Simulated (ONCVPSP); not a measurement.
**An ONCV potential for Ga, from input to tests**

Aim: build the potential from the settings below, then test how well it stands in for the atom: other configurations, scattering, ghost states and the plane-wave cutoff that it needs.

Program: ONCVPSP 4.0.1.1 (patched build). Reference atom: LDA (Perdew-Wang 92), scalar-relativistic, spherical and spin-unpolarised. All values are calculated.

### Step 1. The design

The settings as typed:

* element: gallium (Ga, Z = 31)
* type: optimised norm-conserving Vanderbilt (ONCV)
* frozen core: [Ar]
* valence charge: 13
* reference configuration: 3d10 4s2 4p1
* partial waves: 4s: rc 2.10 bohr, ncon 3, nbas 7, qcut 3.1 1/bohr, 2 projectors, debl 1.7 Ha; 4p: rc 2.75 bohr, ncon 3, nbas 6, qcut 3.2 1/bohr, 2 projectors, debl 3.5 Ha; 3d: rc 1.00 bohr, ncon 3, nbas 8, qcut 16.1 1/bohr, 2 projectors, debl 3.2 Ha
* local potential: polynomial inside 0.65 bohr (lpopt 5, dvloc0 2 Ha)
* core correction: Teter function fitted to the true core (icmod 2), fcfact 0.2

The nodes and maxima of the atom's own shells, from an earlier all-electron run, set the scale for the radii.

All-electron outer shells of the reference configuration (LDA (PZ), scalar-relativistic, ld1.x):

```csv
shell,level (eV),outermost node (bohr),outermost maximum (bohr)
3s,-147.43,0.27,0.56
3p,-98.65,0.24,0.56
3d,-19.40,–,0.53
4s,-9.17,0.81,1.87
4p,-2.74,0.87,2.53
```

### Step 2. Generating the potential

The input, Ga.dat:

```
# ATOM AND REFERENCE CONFIGURATION
# atsym  z   nc   nv     iexc    psfile
  Ga 31.00    5    3  -001012      upf
#
#   n    l    f
    1    0    2.00
    2    0    2.00
    2    1    6.00
    3    0    2.00
    3    1    6.00
    3    2   10.00
    4    0    2.00
    4    1    1.00
#
# PSEUDOPOTENTIAL AND OPTIMIZATION
# lmax
    2
#
#   l,   rc,      ep,       ncon, nbas, qcut
    0    2.10    0.00    3    7    3.10
    1    2.75    0.00    3    6    3.20
    2    1.00    0.00    3    8   16.10
#
# LOCAL POTENTIAL
# lloc, lpopt,  rc(5),   dvloc0
    4    5    0.65    2.00
#
# VANDERBILT-KLEINMAN-BYLANDER PROJECTORs
# l, nproj, debl
    0    2    1.70
    1    2    3.50
    2    2    3.20
#
# MODEL CORE CHARGE
# icmod, fcfact, rcfact
    2    0.20    0.75
#
# LOG DERIVATIVE ANALYSIS
# epsh1, epsh2, depsh
   -2.00    5.00    0.02
#
# OUTPUT GRID
# rlmax, drl
    6.00    0.01
#
# TEST CONFIGURATIONS
# ncnf
    4
# nvcnf
#   n    l    f
    3
    3    2   10.00
    4    0    2.00
    4    1    0.00
#
    3
    3    2   10.00
    4    0    1.00
    4    1    0.00
#
    3
    3    2   10.00
    4    0    0.00
    4    1    0.00
#
    3
    3    2   10.00
    4    0    1.00
    4    1    1.00
#
```

Run with:

```sh
oncvpsp.x < Ga.dat > Ga.out
```

The output, Ga.out (without the consistency checks and plot data):

```text
ONCVPSP  (Optimized Norm-Conservinng Vanderbilt PSeudopotential)
scalar-relativistic version 4.0.1.1, modified

#   n    l    f        energy (Ha)
    1    0    2.00    -3.7523553E+02
    2    0    2.00    -4.6306341E+01
    2    1    6.00    -4.0358404E+01
    3    0    2.00    -5.4181433E+00
    3    1    6.00    -3.6256613E+00
    3    2   10.00    -7.1319787E-01
    4    0    2.00    -3.3700069E-01
    4    1    1.00    -1.0043957E-01

Reference configufation results
  iterations    30
  all-electron total energy (Ha)   -1.94112195D+03

Begin loop to  construct optimized pseudo wave functions
and semi-local pseudopoentials for all angular momenta

   Wellstate for l =  0  n =  6
     eigenvalue =   1.3630
     asymptotic potential =   1.8630
     half-point radius =  4.7733

Calculating optimized projector #   1

 for l=   0

    Fraction of norm inside rc  0.459425
    Optimizing pswf for qcut=   3.11 a_B^-1,  ecut=   4.82 Ha
    Residual kinetic energy error=  1.56D-03 Ha

    Energy error per electron        Cutoff
         Ha          eV             Ha
         0.01000     0.27211        3.05
         0.00100     0.02721        5.89
         0.00010     0.00272       29.88
         0.00001     0.00027       58.64

Calculating optimized projector #   2

 for l=   0

    Fraction of norm inside rc  0.112473
    Optimizing pswf for qcut=   3.11 a_B^-1,  ecut=   4.82 Ha
    Residual kinetic energy error=  8.24D-03 Ha

    Energy error per electron        Cutoff
         Ha          eV             Ha
         0.01000     0.27211        4.70
         0.00100     0.02721       10.48
         0.00010     0.00272       31.30
         0.00001     0.00027       39.74

   Wellstate for l =  1  n =  7
     eigenvalue =   3.3996
     asymptotic potential =   3.8996
     half-point radius =  4.4385

Calculating optimized projector #   1

 for l=   1

    Fraction of norm inside rc  0.397480
    Optimizing pswf for qcut=   3.19 a_B^-1,  ecut=   5.10 Ha
    Residual kinetic energy error=  9.65D-06 Ha

    Energy error per electron        Cutoff
         Ha          eV             Ha
         0.01000     0.27211        1.37
         0.00100     0.02721        2.20
         0.00010     0.00272        2.90
         0.00001     0.00027        5.10

Calculating optimized projector #   2

 for l=   1

    Fraction of norm inside rc  0.208636
    Optimizing pswf for qcut=   3.19 a_B^-1,  ecut=   5.10 Ha
    Residual kinetic energy error=  2.11D-02 Ha

    Energy error per electron        Cutoff
         Ha          eV             Ha
         0.01000     0.27211        7.09
         0.00100     0.02721       17.71
         0.00010     0.00272       28.68
         0.00001     0.00027       57.51

   Wellstate for l =  2  n =  5
     eigenvalue =   2.4868
     asymptotic potential =   2.9868
     half-point radius =  2.9837

Calculating optimized projector #   1

 for l=   2

    Fraction of norm inside rc  0.740405
    Optimizing pswf for qcut=  16.09 a_B^-1,  ecut= 129.51 Ha
    Residual kinetic energy error=  1.15D-06 Ha

    Energy error per electron        Cutoff
         Ha          eV             Ha
         0.01000     0.27211       84.45
         0.00100     0.02721       99.33
         0.00010     0.00272      111.03
         0.00001     0.00027      120.34

Calculating optimized projector #   2

 for l=   2

    Fraction of norm inside rc  0.050088
    Optimizing pswf for qcut=  16.09 a_B^-1,  ecut= 129.51 Ha
    Residual kinetic energy error=  9.85D-07 Ha

    Energy error per electron        Cutoff
         Ha          eV             Ha
         0.01000     0.27211       75.73
         0.00100     0.02721       94.29
         0.00010     0.00272      108.58
         0.00001     0.00027      119.61

Construct Vanderbilt / Kleinmman-Bylander projectors

B matrix Hermiticity error, ll=   0
   1   2   -8.0866E-05

  Orthonormal projector coefficients  1.3150E+01  1.1388E+00

B matrix Hermiticity error, ll=   1
   1   2    5.5506E-05

  Orthonormal projector coefficients  8.0029E+00  5.2915E-01

B matrix Hermiticity error, ll=   2
   1   2   -4.2127E-04

  Orthonormal projector coefficients -1.1085E+01 -3.6169E+00

Model core correction analysis
  based on d2Exc/dn_idn_j

d2excae - all-electron derivatives

   -2.973360D-02   -6.328426D-03   -2.738461D-03
   -6.327771D-03   -2.962254D-02   -2.285251D-02
   -2.738262D-03   -2.284882D-02   -2.722911D-02

d2excps - pseudofunction derivatives with no core correction

   -4.947650D-02   -7.937340D-03   -3.116234D-03
   -7.936769D-03   -2.960617D-02   -2.291036D-02
   -3.116071D-03   -2.290674D-02   -2.720672D-02

rms 2nd derivative error    6.626988E-03

amplitude prefactor, scale prefactor
    0.2547    2.7483

d2excps - pseudofunction derivatives with core correction

   -4.293498D-02   -7.080610D-03   -2.843456D-03
   -7.080010D-03   -2.902341D-02   -2.268170D-02
   -2.843270D-03   -2.267803D-02   -2.711474D-02

rms 2nd derivative error    4.420414E-03

Pseudoatom total energy  -76.708923

Diagnostic tests using Vanderbilt-Kleinman-Bylander pseudopotentials
  1 or more projectors used as specified by nproj input data

   l    rcore       rmatch      e in        delta e   norm test  slope test

   0   2.1039351   2.1678152  -0.3370007   0.0000523   1.0000659   1.0005983
   0   2.1039351   2.1678152   1.3629993  -0.0000098   1.0001818   1.0001818

   1   2.7538576   2.8374707  -0.1004396   0.0000046   1.0000146   1.0002042
   1   2.7538576   2.8374707   3.3995604   0.0000978   1.0001455   1.0001455

   2   1.0020346   1.0324586  -0.7131979  -0.0000467   1.0001688   1.0001622
   2   1.0020346   1.0324586   2.4868021   0.0000136   1.0004575   1.0004575

 Testing for bound ghosts
   n   l    E NL Schr. Eq   E Basis Diag.   E Cutoff

       0                       -8.266442     42.26  WARNING - GHOST(-)
   1   0       -0.336948       -0.334771     42.26

   2   1       -0.100435       -0.096800     20.20

   3   2       -0.713245       -0.706912    343.17

 Testing for highly-localized positive-energy ghosts
       l    <radius>/rc     E Basis Diag.   E Cutoff

       1        0.478625        1.303601     20.20  WARNING - GHOST(+)

Test configuration 0

   n   l     f        eae           eps        diff
   1   0  2.0000 -375.23552841
   2   0  2.0000  -46.30634082
   2   1  6.0000  -40.35840439
   3   0  2.0000   -5.41814329
   3   1  6.0000   -3.62566127
   3   2 10.0000   -0.71319787   -0.71324453   -4.67D-05
   4   0  2.0000   -0.33700069   -0.33694840    5.23D-05
   4   1  1.0000   -0.10043957   -0.10043496    4.61D-06

    Total energies and differences
      AE_ref= -1.94112195D+03  AE_tst= -1.94112195D+03  dif=  0.00D+00
      PS_ref= -7.67089230D+01  PS_tst= -7.67089230D+01  dif= -4.12D-13
      PSP excitation error=  4.12D-13

Test configuration 1

   n   l     f        eae           eps        diff
   1   0  2.0000 -375.54539847
   2   0  2.0000  -46.61323029
   2   1  6.0000  -40.66569455
   3   0  2.0000   -5.72570955
   3   1  6.0000   -3.93332765
   3   2 10.0000   -1.02004809   -1.01894472    1.10D-03
   4   0  2.0000   -0.61200832   -0.61228839   -2.80D-04

    Total energies and differences
      AE_ref= -1.94112195D+03  AE_tst= -1.94090577D+03  dif=  2.16D-01
      PS_ref= -7.67089230D+01  PS_tst= -7.64926059D+01  dif=  2.16D-01
      PSP excitation error= -1.37D-04

Test configuration 2

   n   l     f        eae           eps        diff
   1   0  2.0000 -375.99646883
   2   0  2.0000  -47.05440791
   2   1  6.0000  -41.10772807
   3   0  2.0000   -6.17060971
   3   1  6.0000   -4.37812580
   3   2 10.0000   -1.46049178   -1.46077132   -2.80D-04
   4   0  1.0000   -0.97284790   -0.97479712   -1.95D-03

    Total energies and differences
      AE_ref= -1.94112195D+03  AE_tst= -1.94011573D+03  dif=  1.01D+00
      PS_ref= -7.67089230D+01  PS_tst= -7.57015145D+01  dif=  1.01D+00
      PSP excitation error= -1.19D-03

Test configuration 3

psatom: WARNING lschvkbb convergence error n,l,iter=   2   1   4
ea(ii),et,emin,emax -1.089065E-01 -1.197972E-01 -1.197972E-01 -1.197972E-01
run_config: WARNING for fully non-local PS atom, stg. 1
 WARNING no output for configuration 4

Test configuration 4

   n   l     f        eae           eps        diff
   1   0  2.0000 -375.61421304
   2   0  2.0000  -46.67899875
   2   1  6.0000  -40.73149765
   3   0  2.0000   -5.79419295
   3   1  6.0000   -4.00167847
   3   2 10.0000   -1.08638585   -1.08708425   -6.98D-04
   4   0  1.0000   -0.65223703   -0.65253338   -2.96D-04
   4   1  1.0000   -0.37462741   -0.37490854   -2.81D-04

    Total energies and differences
      AE_ref= -1.94112195D+03  AE_tst= -1.94063195D+03  dif=  4.90D-01
      PS_ref= -7.67089230D+01  PS_tst= -7.62188160D+01  dif=  4.90D-01
      PSP excitation error= -1.15D-04
```

It took 5.3 s on 1 thread of Neoverse-N1, shared host.

Partial waves on a coarse radial grid (AE all-electron, PS pseudo):

| r (bohr) | 4p AE | 4p PS |
| --- | --- | --- |
| 0.138 | 0.1174 | 0.0051 |
| 0.275 | -0.0599 | 0.0199 |
| 0.413 | -0.1935 | 0.0440 |
| 0.550 | -0.2027 | 0.0759 |
| 0.688 | -0.1343 | 0.1151 |
| 0.825 | -0.0344 | 0.1592 |
| 0.963 | 0.0723 | 0.2073 |
| 1.100 | 0.1717 | 0.2568 |
| 1.238 | 0.2601 | 0.3065 |
| 1.375 | 0.3347 | 0.3542 |
| 1.513 | 0.3968 | 0.3991 |
| 1.650 | 0.4464 | 0.4393 |
| 1.788 | 0.4856 | 0.4748 |
| 1.925 | 0.5151 | 0.5044 |
| 2.062 | 0.5366 | 0.5279 |
| 2.200 | 0.5512 | 0.5455 |
| 2.338 | 0.5598 | 0.5568 |
| 2.475 | 0.5633 | 0.5622 |
| 2.613 | 0.5626 | 0.5625 |
| 2.750 | 0.5584 | 0.5584 |
| 2.888 | 0.5513 | 0.5513 |
| 3.025 | 0.5419 | 0.5419 |
| 3.162 | 0.5306 | 0.5306 |
| 3.300 | 0.5176 | 0.5176 |
| 3.438 | 0.5035 | 0.5035 |
| 3.575 | 0.4885 | 0.4885 |

Densities times 4π (e/bohr³); a dash where the program caps the true core:

| r (bohr) | pseudo valence | true core | model core |
| --- | --- | --- | --- |
| 0.138 | 4.438 | – | 13.84 |
| 0.413 | 60.86 | 71.7 | 10.72 |
| 0.688 | 25.99 | 25.82 | 6.35 |
| 0.963 | 7.432 | 5.332 | 2.789 |
| 1.238 | 2.717 | 0.955 | 0.8539 |
| 1.513 | 1.213 | 0.1676 | 0.1595 |
| 1.788 | 0.6723 | 0.0298 | 0.01238 |
| 2.062 | 0.4148 | 0.005441 | 1.335e-06 |
| 2.338 | 0.2625 | 0.001002 | 0.0002848 |
| 2.613 | 0.17 | 0.000189 | 2.887e-05 |
| 2.888 | 0.1112 | 3.62e-05 | 8.731e-06 |
| 3.162 | 0.07356 | 7.118e-06 | 8.398e-06 |
| 3.438 | 0.04891 | 1.382e-06 | 0 |

### Step 3. Transferability, from the output's test configurations

1 test gave no usable energy difference (3d10 4s0 4p0).

The tests as a table, with energies relative to 3d10 4s2 4p1.

| valence configuration | charge | ΔE all-electron (eV) | error AE − PS (meV) |
| --- | --- | --- | --- |
| 3d10 4s2 4p0 | +1 | 5.883 | -3.7 |
| 3d10 4s1 4p0 | +2 | 27.381 | -32 |
| 3d10 4s1 4p1 | +1 | 13.333 | -3.1 |

### Step 4. Scattering by logarithmic derivatives

Taken from the files of the generation run. The phase is arctan(r·R′/R) of the radial function R, unwrapped, with energies in Ha. A pole is an energy at which the radial function vanishes at the test radius. The pseudo phase is shifted by a multiple of π to meet the all-electron one at the reference energy. Levels narrower than the energy grid can be missing from the poles. The last column is the largest difference on the grid between −0.5 and +0.5 Ha.

| channel | radius (bohr) | reference (Ha) | poles AE | poles PS | window around the reference with phases within 0.05 rad (Ha) | largest difference near zero (rad) |
| --- | --- | --- | --- | --- | --- | --- |
| s | 2.13 | -0.34 | 0.95 | 0.95 | below 2.9 | 0.000 |
| p | 2.79 | -0.10 | 0.56, 3.73 | 0.55, 1.28, 3.73 | below 1.1 | 0.003 |
| d | 1.01 | -0.71 | 0.97 | 0.97 | the whole range | 0.000 |

Phases (rad) along the scan:

| E (Ha) | p AE | p PS | s AE | s PS |
| --- | --- | --- | --- | --- |
| -1.98 | 1.333 | 1.332 | 1.157 | 1.156 |
| -1.62 | 1.295 | 1.294 | 1.050 | 1.049 |
| -1.26 | 1.234 | 1.232 | 0.839 | 0.839 |
| -0.90 | 1.113 | 1.112 | 0.330 | 0.330 |
| -0.54 | 0.763 | 0.760 | -0.589 | -0.589 |
| -0.18 | -0.612 | -0.613 | -1.133 | -1.133 |
| 0.18 | -1.351 | -1.353 | -1.360 | -1.360 |
| 0.54 | -1.563 | -1.568 | -1.481 | -1.481 |
| 0.90 | -1.700 | -1.720 | -1.561 | -1.561 |
| 1.26 | -1.887 | -4.419 | -1.626 | -1.626 |
| 1.62 | -2.512 | -5.596 | -1.689 | -1.689 |
| 1.98 | -4.058 | -7.214 | -1.761 | -1.762 |
| 2.34 | -4.444 | -7.591 | -1.863 | -1.867 |
| 2.70 | -4.569 | -7.712 | -2.048 | -2.067 |
| 3.06 | -4.635 | -7.777 | -2.499 | -2.623 |
| 3.42 | -4.680 | -7.822 | -3.505 | -3.768 |
| 3.78 | -4.717 | -7.859 | -4.135 | -4.289 |
| 4.14 | -4.753 | -7.897 | -4.369 | -4.481 |
| 4.50 | -4.794 | -7.945 | -4.481 | -4.586 |
| 4.86 | -4.852 | -8.026 | -4.547 | -4.665 |

### Step 5. Convergence and ghost test

From the same output: the cutoffs (Ha) at which the residual kinetic energy of the hardest occupied pseudo-wave falls to 1 and 0.1 mHa per electron are 99 Ha and 111 Ha.

The program's own ghost test: GHOST(-) flagged for s at -224.9 eV; GHOST(+) flagged for p at 35.5 eV.

Cutoff (Ha) at which the first wave of each channel reaches a given error (Ha per electron):

| error | s | p | d |
| --- | --- | --- | --- |
| 1.0e-02 | 3.1 | 1.4 | 84.5 |
| 3.2e-03 | 4.1 | 1.8 | 92.3 |
| 1.0e-03 | 5.9 | 2.2 | 99.3 |
| 3.2e-04 | 18.3 | 2.5 | 105.6 |
| 1.0e-04 | 29.9 | 2.9 | 111.0 |
| 3.2e-05 | 41.5 | 3.6 | 115.8 |
| 1.0e-05 | 58.6 | 5.1 | 120.3 |

### Step 6. Results

| quantity | value |
| --- | --- |
| cutoffs for 1 and 0.1 mHa per electron, occupied waves | 99 Ha and 111 Ha |
| bound ghosts | s at -224.94 eV |
| GHOST(+) flags | p at 35 eV |
| largest test error (AE − PS) | -32 meV, for 3d10 4s1 4p0 (1 test unsolved) |
| largest phase difference near zero energy, channels read | 0.003 rad |
| rms error of d²Exc/dn², without and with the model core | 6.63 and 4.42 mHa |

**Reading.** A bound ghost (s) makes it unfit for use: electrons can fall into a state that the atom doesn't have. The worst unpolarised test, 3d10 4s1 4p0, is off by 32 meV on 27.4 eV; by total energies transferability rates as fair where solved. Of the tests 1 gave no usable energy difference, which is a warning in itself. It counts as very hard, with 99 Ha needed at the looser tolerance. At the looser tolerance the 3d wave is the slowest; 4s needs 6 Ha. Near zero energy the phases of the channels with partial waves agree within 0.003 rad. The program also flags highly localised states, GHOST(+) (p).
